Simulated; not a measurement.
# C2H7FSi2: vertical spin-state energies, by script

Which spin state of C2H7FSi2 lies lowest at this geometry? Wanted for C2H7FSi2: vertical spin-state energies.

Computed with an electronic-structure code through its Python package. Level of theory: r2SCAN0/6-31G*.

## Step 1: The structure

Bond lengths: C1–C2 1.313 Å, C2–Si3 1.822 Å, C2–Si4 1.866 Å, Si4–F5 1.639 Å, C1–H6 1.168 Å, C1–H7 1.058 Å, Si3–H8 1.455 Å, Si3–H9 1.523 Å, Si3–H10 1.514 Å, Si4–H11 1.493 Å, Si4–H12 1.430 Å. Angles (14 of 18 angles, heavy atoms first): C1–C2–Si3 123.1°, C1–C2–Si4 129.4°, Si3–C2–Si4 107.5°, C2–Si4–F5 105.4°, C2–C1–H6 118.9°, C2–C1–H7 127.0°, C2–Si3–H8 112.9°, C2–Si3–H9 109.5°, C2–Si3–H10 110.3°, C2–Si4–H11 108.3°, C2–Si4–H12 113.1°, F5–Si4–H11 104.8°, F5–Si4–H12 110.3°, H6–C1–H7 114.1°.

The script holds or builds the structure itself.

## Step 2: The code

c2h7fsi2.py

```python
'''Gap between spin states of C2H7FSi2 at one geometry.'''

import dft as az

GEOMETRY = '''
C    -1.05210    0.35280    1.32660
C    -0.26650    0.08010    0.31060
Si    0.87550   -1.33890    0.29040
Si   -0.02600    1.01780   -1.28430
F    -1.13170    2.22680   -1.25030
H    -1.76930    1.27120    1.25370
H    -1.12610   -0.18290    2.23600
H     0.63600   -2.24310   -0.82400
H     0.79330   -2.07620    1.62020
H     2.30760   -0.85880    0.19320
H    -0.45530    0.14020   -2.41320
H     1.29160    1.55580   -1.42480
'''

system = az.Crystal.molecule()
for line in GEOMETRY.strip().splitlines():
    symbol, *xyz = line.split()
    system = system.atom(symbol, [float(v) for v in xyz])

calculation = (
    system.calculation()
    .basis(gaussian='6-31G*')
    .functional('r2scan0')
)
found = {}
for unpaired in [0, 2, 4]:
    data = calculation.spin('collinear', total=unpaired).run().report
    s = unpaired / 2
    found[unpaired] = data['free_energy_ev']
    print(f'2S+1 = {unpaired + 1}: E = {found[unpaired]:.5f} eV, <S^2> = {abs(data["mean_field"]["state"]["spin_squared"]):.3f} (pure state {s * (s + 1):.2f})')
lowest = min(found, key=found.get)
for unpaired, e in found.items():
    print(f'multiplicity {unpaired + 1}: {96.485332 * (e - found[lowest]):.1f} kJ/mol above the lowest')
```

## Step 3: The calls as engine input

The package turns the script's settings into the engine's input (first run):

```yaml
crystal:
  periodic: [false, false, false]
  atoms:
    - { symbol: C, position_ang: [-1.0521, 0.3528, 1.3266] }
    - { symbol: C, position_ang: [-0.2665, 0.0801, 0.3106] }
    - { symbol: Si, position_ang: [0.8755, -1.3389, 0.2904] }
    - { symbol: Si, position_ang: [-0.026, 1.0178, -1.2843] }
    - { symbol: F, position_ang: [-1.1317, 2.2268, -1.2503] }
    - { symbol: H, position_ang: [-1.7693, 1.2712, 1.2537] }
    - { symbol: H, position_ang: [-1.1261, -0.1829, 2.236] }
    - { symbol: H, position_ang: [0.636, -2.2431, -0.824] }
    - { symbol: H, position_ang: [0.7933, -2.0762, 1.6202] }
    - { symbol: H, position_ang: [2.3076, -0.8588, 0.1932] }
    - { symbol: H, position_ang: [-0.4553, 0.1402, -2.4132] }
    - { symbol: H, position_ang: [1.2916, 1.5558, -1.4248] }
basis:
  gaussian:
    orbitals: "6-31G*"
hamiltonian:
  xc: r2scan0
magnetization:
  spin_polarized: true
  initial_magnetization: 0.0
```

## Step 4: Launch

Run with:

```console
$ python c2h7fsi2.py
```

Standard output:

```text
2S+1 = 1: E = -20654.82927 eV, <S^2> = 0.000 (pure state 0.00)
2S+1 = 3: E = -20650.83950 eV, <S^2> = 2.012 (pure state 2.00)
2S+1 = 5: E = -20644.53603 eV, <S^2> = 6.014 (pure state 6.00)
multiplicity 1: 0.0 kJ/mol above the lowest
multiplicity 3: 385.0 kJ/mol above the lowest
multiplicity 5: 993.1 kJ/mol above the lowest
```

It took 55 s on 1 thread of Arm Neoverse V1, shared host; peak memory 0.4 GiB.

## Step 5: Inputs of later runs

The engine's inputs for the other runs:

Run 2, against run 1:

```diff
@@ -23 +23 @@
-  initial_magnetization: 0.0
+  initial_magnetization: 2.0
```

Run 3, against run 1:

```diff
@@ -23 +23 @@
-  initial_magnetization: 0.0
+  initial_magnetization: 4.0
```

## Step 6: Run by run

From the records of these 3 runs:

```csv
run,2S+1,energy from run 1 (eV),<S²>,SCF cycles,CPU time (s)
1,1,0.0000,0.00,17,14
2,3,3.9898,2.01,32,21
3,5,10.2932,6.01,29,20
```

## Step 7: Results

| quantity | value |
| --- | --- |
| runs compared | 3 |
| lowest | run 1 (2S+1 = 1) |
| next above it by | 3.990 eV |

In words: In order: multiplicity 1 (+0.00 eV), multiplicity 3 (+3.99 eV) and multiplicity 5 (+10.29 eV), all at the one geometry. The geometry is a force-field or estimated start, not a minimum of this method, and the basis set is short of its limit. All parts are taken at fixed geometry, without zero-point energy.
